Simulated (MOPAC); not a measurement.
# PM6-D3H4 run of CH4BNO2 (SMILES NB(O)C=O)

Aim: the adiabatic ionisation energy of CH4BNO2 at PM6-D3H4, from 2 runs. 

The results are computed with MOPAC 23.2.5.

4 further runs of the same task are left out: 2 that didn't finish, 2 set aside as unsound or not needed.

## 1. The molecule

CH4BNO2: 9 atoms, total charge 0, spin state singlet. As SMILES, `NB(O)C=O`. All atoms were displaced at random from a relaxed shape. The run starts from this shape.

Bond lengths: N1–B2 1.387 Å, B2–O3 1.371 Å, B2–C4 1.621 Å, C4–O5 1.215 Å, N1–H6 1.013 Å, N1–H7 0.993 Å, O3–H8 0.950 Å, C4–H9 1.120 Å. Angles: N1–B2–O3 128.7°, N1–B2–C4 115.3°, O3–B2–C4 116.0°, B2–C4–O5 122.8°, B2–N1–H6 125.7°, B2–N1–H7 119.5°, B2–O3–H8 113.8°, B2–C4–H9 118.3°, O5–C4–H9 118.8°, H6–N1–H7 114.7°.

## 2. A geometry optimisation at PM6-D3H4

The input, input.mop:

```
PM6-D3H4 PRECISE DISP CHARGE=0 CYCLES=300 SINGLET GRADIENTS GNORM=0.02 AUX(PRECISION=9) THREADS=1
CH4BNO2 optimise
NB(O)C=O
N      0.850271     0.125773    -0.933848
B      0.008807    -0.321751     0.073803
O     -0.175582    -1.601056     0.531071
C     -0.906941     0.820535     0.770398
O     -0.834635     1.995115     0.469294
H      1.496297    -0.448280    -1.463089
H      0.886085     1.094745    -1.146236
H      0.373395    -2.245235     0.099017
H     -1.597638     0.516528     1.597658
```

Command:

```
mopac input.mop
```

input.out:

```text
MOPAC v23.2.5
PM6-D3H4 CALCULATION RESULTS
[...]
 *  GNORM      - EXIT WHEN GRADIENT NORM DROPS BELOW 0.020
[...]
           Empirical Formula: C H4 N O2 B  =     9 atoms
      MOLECULAR POINT GROUP   :   Cs
[...]
 CYCLE:     1 TIME:   0.008 TIME LEFT:  2.00D  GRAD.:    64.531 HEAT: -119.8682
[...]
 CYCLE:    55 TIME:   0.004 TIME LEFT:  2.00D  GRAD.:     0.016 HEAT: -122.6587
[...]
     SCF FIELD WAS ACHIEVED
[...]
                              SUM =       -122.65869 KCAL/MOL = FINAL HEAT OF FORMATION
          TOTAL ENERGY            =       -996.72058 EV
          ELECTRONIC ENERGY       =      -2884.51694 EV
          CORE-CORE REPULSION     =       1887.79636 EV
          COSMO AREA              =        105.93 SQUARE ANGSTROMS
          COSMO VOLUME            =         89.21 CUBIC ANGSTROMS
          GRADIENT NORM           =          0.01618          =       0.00539 PER ATOM
          IONIZATION POTENTIAL    =          9.533184 EV
          HOMO LUMO ENERGIES (EV) =         -9.533  0.035
          NO. OF FILLED LEVELS    =         14
          MOLECULAR WEIGHT        =         72.8581         POINT GROUP:  Cs
[...]
                             CARTESIAN COORDINATES
   1    N        0.913069075     0.077637991    -0.978109282
   2    B        0.009797297    -0.249995134     0.048095891
   3    O       -0.171356279    -1.536206449     0.513923558
   4    C       -0.917018399     0.824888639     0.800793775
   5    O       -0.906591064     2.000385158     0.536764967
   6    H        1.489527702    -0.601443763    -1.443912271
   7    H        0.991555564     1.044711269    -1.267552367
   8    H        0.305250067    -2.267051516     0.164788231
   9    H       -1.560899251     0.391584500     1.577786953
           Empirical Formula: C H4 N O2 B  =     9 atoms
      MOLECULAR POINT GROUP   :   Cs
[...]
              NET ATOMIC CHARGES AND DIPOLE CONTRIBUTIONS
  ATOM NO.   TYPE          CHARGE      No. of ELECS.   s-Pop       p-Pop
    1          N          -0.495266        5.4953     1.45277     4.04250
    2          B           0.176854        2.8231     0.98765     1.83550
    3          O          -0.535874        6.5359     1.69804     4.83783
    4          C           0.354935        3.6451     1.16204     2.48303
    5          O          -0.444985        6.4450     1.84765     4.59734
    6          H           0.245465        0.7545     0.75453
    7          H           0.269144        0.7309     0.73086
    8          H           0.333539        0.6665     0.66646
    9          H           0.096188        0.9038     0.90381
 DIPOLE           X         Y         Z       TOTAL
 POINT-CHG.     1.458    -2.122    -1.085     2.794
 HYBRID         0.602    -0.344    -0.566     0.895
 SUM            2.060    -2.466    -1.651     3.612
[...]
 * JOB ENDED NORMALLY *
[...]
```

It took 0.18 s on 1 thread of Arm Neoverse N1, shared host.

The path in brief:

```tsv
step	energy from the first frame kept (eV)	largest force (eV/Å)
0	0.0000	1.7730
3	-0.0752	0.9845
6	-0.0900	0.4624
9	-0.1029	0.2062
12	-0.1135	0.1253
15	-0.1194	0.0650
18	-0.1204	0.0376
21	-0.1208	0.0127
24	-0.1209	0.0159
27	-0.1209	0.0060
30	-0.1209	0.0023
33	-0.1209	0.0028
36	-0.1209	0.0016
39	-0.1206	0.0768
42	-0.1210	0.0152
45	-0.1210	0.0086
48	-0.1206	0.1091
51	-0.1210	0.0084
54	-0.1210	0.0005
```

After the run. Bond lengths: N1–B2 1.406 Å, B2–O3 1.380 Å, B2–C4 1.607 Å, C4–O5 1.205 Å, N1–H6 1.005 Å, N1–H7 1.013 Å, O3–H8 0.940 Å, C4–H9 1.098 Å. Angles: N1–B2–O3 123.2°, N1–B2–C4 123.8°, O3–B2–C4 112.9°, B2–C4–O5 123.0°, B2–N1–H6 123.3°, B2–N1–H7 118.8°, B2–O3–H8 122.2°, B2–C4–H9 113.9°, O5–C4–H9 123.0°, H6–N1–H7 117.9°.

## 3. The doublet cation: a geometry optimisation at PM6-D3H4

The input, calc.mop:

```
CHARGE=1 DOUBLET CYCLES=300 DISP UHF GNORM=0.05 PM6-D3H4 AUX(PRECISION=9) THREADS=1
job CH4BNO2

N      0.913069 1     0.077638 1    -0.978109 1
B      0.009797 1    -0.249995 1     0.048096 1
O     -0.171356 1    -1.536206 1     0.513924 1
C     -0.917018 1     0.824889 1     0.800794 1
O     -0.906591 1     2.000385 1     0.536765 1
H      1.489528 1    -0.601444 1    -1.443912 1
H      0.991556 1     1.044711 1    -1.267552 1
H      0.305250 1    -2.267052 1     0.164788 1
H     -1.560899 1     0.391584 1     1.577787 1
```

Command:

```
mopac calc.mop
```

calc.out, shortened:

```text
MOPAC v23.2.5
PM6-D3H4 CALCULATION RESULTS
[...]
 *  GNORM      - EXIT WHEN GRADIENT NORM DROPS BELOW 0.050
[...]
           Empirical Formula: C H4 N O2 B  =     9 atoms
      MOLECULAR POINT GROUP   :   Cs
[...]
 CYCLE:     1 TIME:   0.012 TIME LEFT:  2.00D  GRAD.:    98.339 HEAT:  85.01973
[...]
 CYCLE:    94 TIME:   0.004 TIME LEFT:  2.00D  GRAD.:     0.047 HEAT:  78.15666
[...]
     SCF FIELD WAS ACHIEVED
[...]
                              SUM =         78.15666 KCAL/MOL = FINAL HEAT OF FORMATION
          TOTAL ENERGY            =       -988.00114 EV
          ELECTRONIC ENERGY       =      -2875.01536 EV
          CORE-CORE REPULSION     =       1887.01422 EV
          COSMO AREA              =        106.70 SQUARE ANGSTROMS
          COSMO VOLUME            =         89.22 CUBIC ANGSTROMS
          GRADIENT NORM           =          0.04738          =       0.01579 PER ATOM
          IONIZATION POTENTIAL    =         15.752348 EV
          ALPHA SOMO LUMO (EV)    =        -15.752 -6.076
          BETA  SOMO LUMO (EV)    =        -15.797 -7.577
          NO. OF ALPHA ELECTRONS  =         14
          NO. OF BETA  ELECTRONS  =         13
          MOLECULAR WEIGHT        =         72.8581         POINT GROUP:  C1
[...]
                             CARTESIAN COORDINATES
[...]
              NET ATOMIC CHARGES AND DIPOLE CONTRIBUTIONS
  ATOM NO.   TYPE          CHARGE      No. of ELECS.   s-Pop       p-Pop
    1          N          -0.498847        5.4988     1.45241     4.04644
    2          B           0.596663        2.4033     0.82824     1.57510
    3          O          -0.527706        6.5277     1.60187     4.92583
    4          C           0.092720        3.9073     1.24182     2.66546
    5          O           0.078994        5.9210     1.85842     4.06259
    6          H           0.301440        0.6986     0.69856
    7          H           0.291247        0.7088     0.70875
    8          H           0.404784        0.5952     0.59522
    9          H           0.260704        0.7393     0.73930
 DIPOLE           X         Y         Z       TOTAL
 POINT-CHG.    -0.073    -0.459    -1.840     1.898
 HYBRID        -0.069     0.281     0.368     0.469
 SUM           -0.142    -0.178    -1.472     1.489
[...]
                    (S**2)  =    0.772787
[...]
 * JOB ENDED NORMALLY *
[...]
```

It took 0.36 s on 1 thread of Arm Neoverse N1, shared host.

Step by step:

```tsv
step	energy from the first frame kept (eV)	largest force (eV/Å)
0	0.0000	3.0005
4	-0.1832	0.5715
8	-0.2291	0.2831
12	-0.2598	0.0769
16	-0.2624	0.0511
20	-0.2636	0.0283
24	-0.2639	0.0157
28	-0.2641	0.0136
32	-0.2641	0.0835
36	-0.2649	0.0192
40	-0.2652	0.0159
44	-0.2665	0.0558
48	-0.2683	0.0781
52	-0.2703	0.3296
56	-0.2741	0.1337
60	-0.2800	0.1023
64	-0.2846	0.1082
68	-0.2877	0.0528
72	-0.2929	0.0419
76	-0.2961	0.2592
80	-0.2972	0.0362
84	-0.2976	0.0114
88	-0.2976	0.0040
92	-0.2976	0.0031
93	-0.2976	0.0013
```

After the run. Bond lengths: N1–B2 1.379 Å, B2–O3 1.316 Å, B2–C4 1.750 Å, C4–O5 1.178 Å, N1–H6 1.025 Å, N1–H7 1.016 Å, O3–H8 0.927 Å, C4–H9 1.108 Å. Angles: N1–B2–O3 139.8°, N1–B2–C4 116.5°, O3–B2–C4 103.5°, B2–C4–O5 119.1°, B2–N1–H6 119.1°, B2–N1–H7 124.2°, B2–O3–H8 138.5°, B2–C4–H9 106.5°, O5–C4–H9 134.3°, H6–N1–H7 116.7°.

## 4. What came out

Level: PM6-D3H4.

| quantity | value |
| --- | --- |
| run 1, PM6-D3H4: total energy at the end | -36.62881 Eh |
| run 1, PM6-D3H4: dipole moment | 3.61 D |
| run 1, PM6-D3H4: HOMO energy | -9.53 eV |
| run 1, PM6-D3H4: LUMO energy | 0.04 eV |
| run 1, PM6-D3H4: HOMO–LUMO gap | 9.57 eV |
| run 1, PM6-D3H4: dispersion energy | -2.65 kJ/mol |
| run 1, PM6-D3H4: heat of formation | -122.7 kcal/mol |
| doublet cation: total energy at the end | -36.30837 Eh |
| doublet cation: HOMO energy (over α and β) | -15.75 eV |
| doublet cation: LUMO energy (over α and β) | -7.58 eV |
| doublet cation: dispersion energy | -3.27 kJ/mol |
| doublet cation: heat of formation | 78.2 kcal/mol |
| doublet cation: ⟨S²⟩ | 0.773 |
| adiabatic ionisation energy (to the doublet cation, no zero-point term) | 8.708 eV |

**Reading.** The adiabatic ionisation energy (to the doublet cation, no zero-point term) is 8.71 eV (840 kJ/mol). The optimisation (run 1, PM6-D3H4) took 54 steps and changed the energy by -0.121 eV. The optimisation (doublet cation) took 93 steps and changed the energy by -0.298 eV.
